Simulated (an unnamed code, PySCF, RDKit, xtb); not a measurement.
# ZnNH3S: which of the isomers drawn lies lowest?, part 2 of 2

Which of a sample of isomers of ZnNH3S is the most stable in the gas at 298.15 K, and what are its properties? The sample is small against all isomers, and the most stable one of this formula need not be in it. One structure proposed beforehand is put among the starts (marked given), to see whether the search confirms or beats it.

xtb, the unnamed code and PySCF; isolated molecules. The steps go on from the part before.

**12. Density, orbitals and dipole (PBE0/def2-TZVPD)**

Input file input.yaml:

```yaml
basis:
  gaussian: {orbitals: def2-TZVPD}
crystal:
  periodic: [false, false, false]
  atoms:
    - {symbol: "N", position_ang: [-1.099952, 0.308659, -1.009504]}
    - {symbol: S, position_ang: [1.281602, 0.053843, 2.172373]}
    - {symbol: Zn, position_ang: [0.037047, 0.138806, 0.393437]}
    - {symbol: H, position_ang: [-0.770260, 0.785682, -1.844354]}
    - {symbol: H, position_ang: [-1.626218, -0.508359, -1.307404]}
    - {symbol: H, position_ang: [2.177781, -0.778630, 1.595463]}
hamiltonian: {xc: {name: PBE0}}
output: {forces: true, orbitals: {seedname: orbitals}}
```

Started as:

```sh
$ dft run input.yaml --threads 2 --pin off --max-ram 5220MiB --events-out events.jsonl --progress --plain --runs-dir runs
```

Output, cut to the lines that bear on the results:

```text
Warning: RAYON_NUM_THREADS=2 ignored (pool sized by the plan → 2); use --threads N
Functional definition: PBE0
  name "PBE0"
[...]
1184 factors; their error is unknown
[...]
mean field -60784.09195217 eV, -2233.7741783050 hartree, gradient 5.6e-5 eV, S^2 0.000000; 0 other end points of the search recorded, 0 dependent functions left out
[...]
reference -60784.09200279 eV, -2233.7741801650 hartree; 28, 28 occupied and 133, 133 virtual orbitals, 1184 factors
Total energy: -60784.09200279 eV, -2233.7741801650 hartree
Atom 0 at    -1.099952     0.308659    -1.009504 Å, force    -0.110444    -0.079807    -0.368857 eV/Å
Atom 1 at     1.281602     0.053843     2.172373 Å, force     0.020824    -0.115203    -0.244307 eV/Å
Atom 2 at     0.037047     0.138806     0.393437 Å, force     0.142694    -0.020950     0.177229 eV/Å
Atom 3 at    -0.770260     0.785682    -1.844354 Å, force    -0.066227    -0.114218     0.239869 eV/Å
Atom 4 at    -1.626218    -0.508359    -1.307404 Å, force     0.145475     0.205708     0.107178 eV/Å
Atom 5 at     2.177781    -0.778630     1.595463 Å, force    -0.132323     0.124470     0.088888 eV/Å
Dipole moment:     0.021422    -0.172363    -0.381164 e Å
```

Wall time 4.5 s (2 threads of Intel Xeon Platinum 8259CL at 2.50GHz (Skylake/Cascade Lake), shared host).

**13. Frequencies after a tight-binding relaxation (GFN2-xTB)**

Input file start.xyz:

```xyz
6
c798a
N     -1.099952     0.308659    -1.009504
S      1.281602     0.053843     2.172373
Zn     0.037047     0.138806     0.393437
H     -0.770260     0.785682    -1.844354
H     -1.626218    -0.508359    -1.307404
H      2.177781    -0.778630     1.595463
```

Started as:

```sh
$ xtb start.xyz --gfn 2 --ohess tight
```

Output, cut to the lines that bear on the results:

```text
* xtb version 6.7.1
[...]
          :  # basis functions                  21          :
[...]
          :  # electrons                        16          :
[...]
          :  Hamiltonian                  GFN2-xTB          :
[...]
          :  net charge                          0          :
          :  unpaired electrons                  0          :
[...]
   *** convergence criteria satisfied after 11 iterations ***
[...]
   *** GEOMETRY OPTIMIZATION CONVERGED AFTER 12 ITERATIONS ***
[...]
   *** convergence criteria satisfied after 3 iterations ***
[...]
         ::                     SUMMARY                     ::
         :::::::::::::::::::::::::::::::::::::::::::::::::::::
         :: total energy              -8.231748414608 Eh    ::
         :: gradient norm              0.000095375574 Eh/a0 ::
         :: HOMO-LUMO gap              3.151334767129 eV    ::
         ::.................................................::
         :: SCC energy                -8.285653951457 Eh    ::
         :: -> isotropic ES            0.062926527366 Eh    ::
         :: -> anisotropic ES          0.001406579321 Eh    ::
         :: -> anisotropic XC          0.005294586353 Eh    ::
         :: -> dispersion             -0.002412443519 Eh    ::
         :: repulsion energy           0.053905536849 Eh    ::
         :: add. restraining           0.000000000000 Eh    ::
         :: total charge              -0.000000000000 e     ::
         :::::::::::::::::::::::::::::::::::::::::::::::::::::
[...]
         8        2.0000           -0.3849999             -10.4764 (HOMO)
         9                         -0.2691906              -7.3250 (LUMO)
[...]
     #   Z          covCN         q      C6AA      α(0)
     1   7 N        2.505    -0.435    31.409     8.323
     2  16 S        1.761    -0.372   157.374    21.116
     3  30 Zn       1.623     0.296   121.616    21.542
     4   1 H        0.860     0.164     1.308     1.792
     5   1 H        0.860     0.164     1.308     1.792
     6   1 H        0.923     0.182     1.192     1.707
[...]
          | TOTAL ENERGY               -8.231748414608 Eh   |
          | TOTAL ENTHALPY             -8.193366768481 Eh   |
          | TOTAL FREE ENERGY          -8.230867591698 Eh   |
          | GRADIENT NORM               0.000095419319 Eh/α |
[...]
```

**14. Electronic excitations (TD-CAM-B3LYP/def2-SVPD)**

An in-house driver calls PySCF's response routines at TD-CAM-B3LYP/def2-SVPD; it has no typed input.

Output:

```text
coarse grid: 26296 points
cycle   1  E = -2233.7904632765  dE = -2.553e-01  |g| = 6.690e-01  |ddm| = 2.841e+00
cycle   2  E = -2233.7395089404  dE =  5.095e-02  |g| = 9.020e-01  |ddm| = 2.022e+00
cycle   3  E = -2233.8770701869  dE = -1.376e-01  |g| = 5.098e-02  |ddm| = 1.010e+00
cycle   4  E = -2233.8777701454  dE = -7.000e-04  |g| = 2.524e-02  |ddm| = 1.059e-01
cycle   5  E = -2233.8779500164  dE = -1.799e-04  |g| = 8.397e-03  |ddm| = 4.005e-02
cycle   6  E = -2233.8779656621  dE = -1.565e-05  |g| = 3.144e-03  |ddm| = 1.335e-02
cycle   7  E = -2233.8779687272  dE = -3.065e-06  |g| = 4.800e-04  |ddm| = 5.387e-03
final grid: 51896 points
cycle   8  E = -2233.8779559352  dE = -1.894e-07  |g| = 3.224e-04  |ddm| = 1.454e-03
cycle   9  E = -2233.8779559505  dE = -1.527e-08  |g| = 3.719e-04  |ddm| = 7.538e-04
cycle  10  E = -2233.8779559681  dE = -1.758e-08  |g| = 5.274e-05  |ddm| = 3.567e-04
cycle  11  E = -2233.8779559694  dE = -1.265e-09  |g| = 2.351e-05  |ddm| = 1.113e-04
cycle  12  E = -2233.8779559697  dE = -3.311e-10  |g| = 6.287e-06  |ddm| = 7.513e-05
converged SCF energy = -2233.8779559697

Static polarisability (au): isotropic 55.103, principal 45.672 45.705 73.933

Singlet excitations
state   eV       nm        f      main configurations
  1   5.2239    237.3   0.06842   H->L 0.90
  2   5.3591    231.4   0.04913   H-1->L 0.93
  3   5.9454    208.5   0.00214   H->L+1 0.96
  4   6.0213    205.9   0.00217   H-1->L+2 0.77, H-1->L+4 0.13
  5   6.3910    194.0   0.01113   H-1->L+1 0.78, H-2->L 0.17
  6   6.4738    191.5   0.02452   H->L+2 0.90
  7   6.6236    187.2   0.00115   H-1->L+4 0.40, H-1->L+3 0.35, H-1->L+2 0.18
  8   7.0499    175.9   0.07641   H->L+3 0.68, H->L+6 0.14

Triplet excitations (Tamm-Dancoff, eV): 4.6533 4.9921 5.6778
```

The roots found:

| excited state | energy (eV) | strength |
| --- | --- | --- |
| 1 | 5.224 | 0.0684 |
| 2 | 5.359 | 0.0491 |
| 3 | 5.945 | 0.0021 |
| 4 | 6.021 | 0.0022 |
| 5 | 6.391 | 0.0111 |
| 6 | 6.474 | 0.0245 |
| 7 | 6.624 | 0.0011 |
| 8 | 7.050 | 0.0764 |

**15. NMR shieldings (GIAO PBE0/pcSseg-1)**

An in-house driver calls PySCF's response routines at GIAO PBE0/pcSseg-1; it has no typed input.

Output:

```text
coarse grid: 26296 points
cycle   1  E = -2233.3770539072  dE = -2.433e-01  |g| = 1.113e+00  |ddm| = 2.402e+00
cycle   2  E = -2233.1039450939  dE =  2.731e-01  |g| = 2.044e+00  |ddm| = 1.541e+00
cycle   3  E = -2233.5102383894  dE = -4.063e-01  |g| = 7.637e-02  |ddm| = 9.486e-01
cycle   4  E = -2233.5111855453  dE = -9.472e-04  |g| = 4.964e-02  |ddm| = 1.471e-01
cycle   5  E = -2233.5118025920  dE = -6.170e-04  |g| = 3.401e-03  |ddm| = 5.633e-02
cycle   6  E = -2233.5118040541  dE = -1.462e-06  |g| = 1.074e-03  |ddm| = 3.495e-03
final grid: 51896 points
cycle   7  E = -2233.5118091089  dE =  1.844e-07  |g| = 1.759e-03  |ddm| = 2.307e-03
cycle   8  E = -2233.5118082211  dE =  8.879e-07  |g| = 3.353e-03  |ddm| = 2.840e-03
cycle   9  E = -2233.5118095955  dE = -1.374e-06  |g| = 2.963e-04  |ddm| = 1.518e-03
cycle  10  E = -2233.5118096098  dE = -1.434e-08  |g| = 6.223e-05  |ddm| = 2.050e-04
cycle  11  E = -2233.5118096104  dE = -6.185e-10  |g| = 4.658e-06  |ddm| = 4.854e-05
converged SCF energy = -2233.5118096104

GIAO shielding tensors (ppm)
atom      isotropic    diamagn.    paramagn.     s11        s22        s33       span
  0 N      274.682     313.682     -39.000    241.263    278.952    303.830     62.567
  1 S      816.767    1056.658    -239.891    759.523    780.237    910.542    151.019
  2 Zn    1543.527    2523.718    -980.191   1099.905   1110.802   2419.874   1319.969
  3 H       31.566      30.433       1.133     23.316     26.121     45.262     21.946
  4 H       31.566      30.433       1.133     23.316     26.120     45.262     21.946
  5 H       31.824      29.778       2.046     22.909     27.887     44.677     21.769
```

Isotropic shieldings (absolute, not shifts):

| atoms | shielding (ppm) |
| --- | --- |
| N1 | 274.7 |
| S2 | 816.8 |
| Zn3 | 1543.5 |
| H4 | 31.57 |
| H5 | 31.57 |
| H6 | 31.82 |

**16. The cation at the same geometry (PBE0/def2-TZVPD)**

Input file input.yaml:

```yaml
basis:
  gaussian: {orbitals: def2-TZVPD}
crystal:
  periodic: [false, false, false]
  atoms:
    - symbol: N
      position_ang: [-1.099952, 0.308659, -1.009504]
    - symbol: S
      position_ang: [1.281602, 0.053843, 2.172373]
    - symbol: Zn
      position_ang: [0.037047, 0.138806, 0.393437]
    - symbol: H
      position_ang: [-0.770260, 0.785682, -1.844354]
    - symbol: H
      position_ang: [-1.626218, -0.508359, -1.307404]
    - symbol: H
      position_ang: [2.177781, -0.778630, 1.595463]
total_charge: 1
magnetization: {spin_polarized: true, initial_magnetization: 1}
hamiltonian: {xc: pbe0}
```

Started as:

```sh
$ dft run input.yaml --threads 2 --pin off --max-ram 5220MiB --events-out events.jsonl --progress --plain --runs-dir runs
```

Output:

```text
Warning: RAYON_NUM_THREADS=2 ignored (pool sized by the plan → 2); use --threads N
Functional definition: PBE0
  name "PBE0"
  parameter a = 0.25
  parameter kappa = 0.804
  parameter beta = 0.06672455060314922
  exchange = (1 - a)*pbe_x(kappa = kappa, mu = beta*pi^2/3) + a*exact_x
  correlation = pbe_c(beta = beta)
1184 factors; their error is unknown
mean field evaluation 1: about -60757.9001 eV, gradient 6.7e1 eV
mean field evaluation 2: about -60677.3681 eV, gradient 1.2e2 eV
mean field evaluation 4: about -60769.5040 eV, gradient 3.1e1 eV
mean field evaluation 8: about -60774.3054 eV, gradient 7.0e0 eV
mean field evaluation 16: about -60774.6769 eV, gradient 3.7e0 eV
mean field evaluation 32: about -60774.8927 eV, gradient 1.1e-2 eV
mean field -60774.89279851 eV, -2233.4361156432 hartree, gradient 4.6e-5 eV, S^2 0.766261; 2 other end points of the search recorded, 0 dependent functions left out
reference -60774.89283951 eV, -2233.4361171501 hartree; 28, 27 occupied and 133, 134 virtual orbitals, 1184 factors
Total energy: -60774.89283951 eV, -2233.4361171501 hartree
```

Wall time 14 s (2 threads of Intel Xeon Platinum 8259CL at 2.50GHz (Skylake/Cascade Lake), shared host); peak memory 0.52 GiB.

Difference from the parent: 9.20 eV.

**17. The anion at the same geometry (PBE0/def2-TZVPD)**

Input file input.yaml:

```yaml
crystal:
  periodic: [false, false, false]
  atoms:
    - {symbol: "N", position_ang: [-1.099952, 0.308659, -1.009504]}
    - {symbol: S, position_ang: [1.281602, 0.053843, 2.172373]}
    - {symbol: Zn, position_ang: [0.037047, 0.138806, 0.393437]}
    - {symbol: H, position_ang: [-0.770260, 0.785682, -1.844354]}
    - {symbol: H, position_ang: [-1.626218, -0.508359, -1.307404]}
    - {symbol: H, position_ang: [2.177781, -0.778630, 1.595463]}
basis:
  gaussian: {orbitals: def2-TZVPD}
total_charge: -1
magnetization: {spin_polarized: true, initial_magnetization: 1}
hamiltonian: {xc: pbe0}
scf: {lower_state_search: "off"}
```

Started as:

```sh
$ dft run input.yaml --threads 2 --pin off --max-ram 5220MiB --events-out events.jsonl --progress --plain --runs-dir runs
```

Output, cut to the lines that bear on the results:

```text
Warning: RAYON_NUM_THREADS=2 ignored (pool sized by the plan → 2); use --threads N
Functional definition: PBE0
  name "PBE0"
[...]
1184 factors; their error is unknown
[...]
mean field -60783.61621258 eV, -2233.7566951976 hartree, gradient 4.0e-6 eV, S^2 0.751179; 0 other end points of the search recorded, 0 dependent functions left out
reference -60783.61625329 eV, -2233.7566966937 hartree; 29, 28 occupied and 132, 133 virtual orbitals, 1184 factors
Total energy: -60783.61625329 eV, -2233.7566966937 hartree
Checks for a lower state left out: stability, starts, cluster_reference, orbital_swaps, neighbouring_geometries, increment
```

It took 5.4 s on 2 threads of Intel Xeon Platinum 8259CL at 2.50GHz (Skylake/Cascade Lake), shared host; peak memory 0.48 GiB.

Parent less the species with the added electron: -0.48 eV. The extra electron isn't bound at this geometry, so the number measures the basis, not the molecule.

**18. The triplet at the same geometry (PBE0/def2-TZVPD)**

Input file input.yaml:

```yaml
crystal:
  periodic: [false, false, false]
  atoms:
    - {symbol: N, position_ang: [-1.099952, 0.308659, -1.009504]}
    - {symbol: S, position_ang: [1.281602, 0.053843, 2.172373]}
    - {symbol: Zn, position_ang: [0.037047, 0.138806, 0.393437]}
    - {symbol: H, position_ang: [-0.770260, 0.785682, -1.844354]}
    - {symbol: H, position_ang: [-1.626218, -0.508359, -1.307404]}
    - {symbol: H, position_ang: [2.177781, -0.778630, 1.595463]}
basis:
  gaussian:
    orbitals: def2-TZVPD
total_charge: 0
magnetization:
  spin_polarized: true
  initial_magnetization: 2
hamiltonian:
  xc: {name: PBE0}
```

Started as:

```sh
$ dft run input.yaml --threads 2 --pin off --max-ram 5220MiB --events-out events.jsonl --progress --plain --runs-dir runs
```

Output:

```text
Warning: RAYON_NUM_THREADS=2 ignored (pool sized by the plan → 2); use --threads N
Functional definition: PBE0
  name "PBE0"
  parameter a = 0.25
  parameter kappa = 0.804
  parameter beta = 0.06672455060314922
  exchange = (1 - a)*pbe_x(kappa = kappa, mu = beta*pi^2/3) + a*exact_x
  correlation = pbe_c(beta = beta)
1184 factors; their error is unknown
mean field evaluation 1: about -60768.2688 eV, gradient 5.3e1 eV
mean field evaluation 2: about -60687.5589 eV, gradient 1.2e2 eV
mean field evaluation 4: about -60772.2712 eV, gradient 3.7e1 eV
mean field evaluation 8: about -60779.3308 eV, gradient 3.2e0 eV
mean field evaluation 16: about -60779.5356 eV, gradient 5.4e-3 eV
mean field evaluation 32: about -60779.5356 eV, gradient 1.9e-5 eV
mean field -60779.53564953 eV, -2233.6067372714 hartree, gradient 9.2e-6 eV, S^2 2.004624; 7 other end points of the search recorded, 0 dependent functions left out
reference -60779.53571303 eV, -2233.6067396050 hartree; 29, 27 occupied and 132, 134 virtual orbitals, 1184 factors
Total energy: -60779.53571303 eV, -2233.6067396050 hartree
```

Run time: 17 s. Hardware: 2 threads of Intel Xeon Platinum 8259CL at 2.50GHz (Skylake/Cascade Lake), shared host; peak memory 0.56 GiB.

It lies 4.56 eV above the singlet.

**19. Stability of the closed-shell solution (PBE0/def2-SVP)**

Input file run.py:

```python
# [NH2][Zn][SH]
from pyscf import gto, dft

mol = gto.Mole()
mol.atom = '''
N     -1.099952     0.308659    -1.009504
S      1.281602     0.053843     2.172373
Zn     0.037047     0.138806     0.393437
H     -0.770260     0.785682    -1.844354
H     -1.626218    -0.508359    -1.307404
H      2.177781    -0.778630     1.595463
'''
mol.max_memory = 3720
mol.basis = 'def2-svp'
mol.verbose = 3
mol.build()

ks = dft.RKS(mol, xc='pbe0')
ks = ks.density_fit(auxbasis='def2-universal-jkfit')
ks.grids.level = 3
ks.max_cycle = 100
ks.kernel()
if not ks.converged:
    ks = ks.newton().run(ks.mo_coeff, ks.mo_occ)

energy = ks.e_tot
print(f'total energy: {energy:.8f} hartree')
mo_i, mo_e, stable_i, stable_e = ks.stability(internal=True, external=True, return_status=True)
print('stable: internal', stable_i, 'external', stable_e)
```

Started as:

```sh
$ OMP_NUM_THREADS=2 python run.py
```

Output:

```text
converged SCF energy = -2233.30186214636
total energy: -2233.30186215 hartree
<class 'pyscf.df.df_jk.DFRKS'> wavefunction is stable in the internal stability analysis
<class 'pyscf.df.df_jk.DFRKS'> wavefunction is stable in the real -> complex stability analysis
<class 'pyscf.df.df_jk.DFRKS'> wavefunction is stable in the RHF/RKS -> UHF/UKS stability analysis
stable: internal True external True
```

**20. Summary of results**

This closing draws on all 2 parts.

| quantity | value |
| --- | --- |
| lowest structure found | [NH2][Zn][SH], singlet, Cs |
| next finalist | [NH2]1[S][ZnH]1 ‡, singlet, 33.0 kcal/mol higher in G |
| share at equilibrium, among the finalists | 100.0 % |
| funnel | 8 starts, 4 minima at GFN2-xTB, 6 screening runs, 3 relaxed, 3 ranked |
| harmonic wavenumbers, lowest and highest (PBE0-D4/def2-SVP) | 120 and 3673 cm⁻¹ |
| rotational constants, same geometry | 4.994, 0.08462, 0.08434 cm⁻¹ |
| dipole moment (PBE0/def2-TZVPD) | 2.01 D |
| HOMO energy (PBE0/def2-TZVPD) | -7.15 eV |
| LUMO energy (PBE0/def2-TZVPD) | -0.82 eV |
| HOMO–LUMO gap (PBE0/def2-TZVPD) | 6.33 eV |
| lowest excitation (TD-CAM-B3LYP/def2-SVPD) | 5.22 eV (f = 0.068) |
| strongest of the states computed, same level | 7.05 eV (f = 0.076) |
| lowest triplet excitation, same level, Tamm-Dancoff | 4.65 eV |
| vertical ionisation energy | 9.20 eV |
| vertical electron affinity | -0.48 eV (unbound: the value depends on the basis) |
| vertical triplet less singlet | +4.56 eV |

What this shows: `[NH2][Zn][SH]` comes out lowest. The margin of 33.0 kcal/mol over the next finalist is beyond the usual error of the last level; it says nothing of structures that weren't ranked. PBE0-D4/def2-SVP, HF/def2-TZVP and MP2/def2-TZVP already put its bonding pattern lowest among the structures in one piece. The structure proposed beforehand is the winner. Lowest found is not proven lowest: the search is finite, and each finalist counts with one conformer. Only 1 drawn pattern was tried, so whole families of isomers are missing, and the result ranks this sample alone.

‡ marks the bonded skeleton alone, with all bonds drawn single: no Lewis structure was assigned that passes a check against the bond lengths.
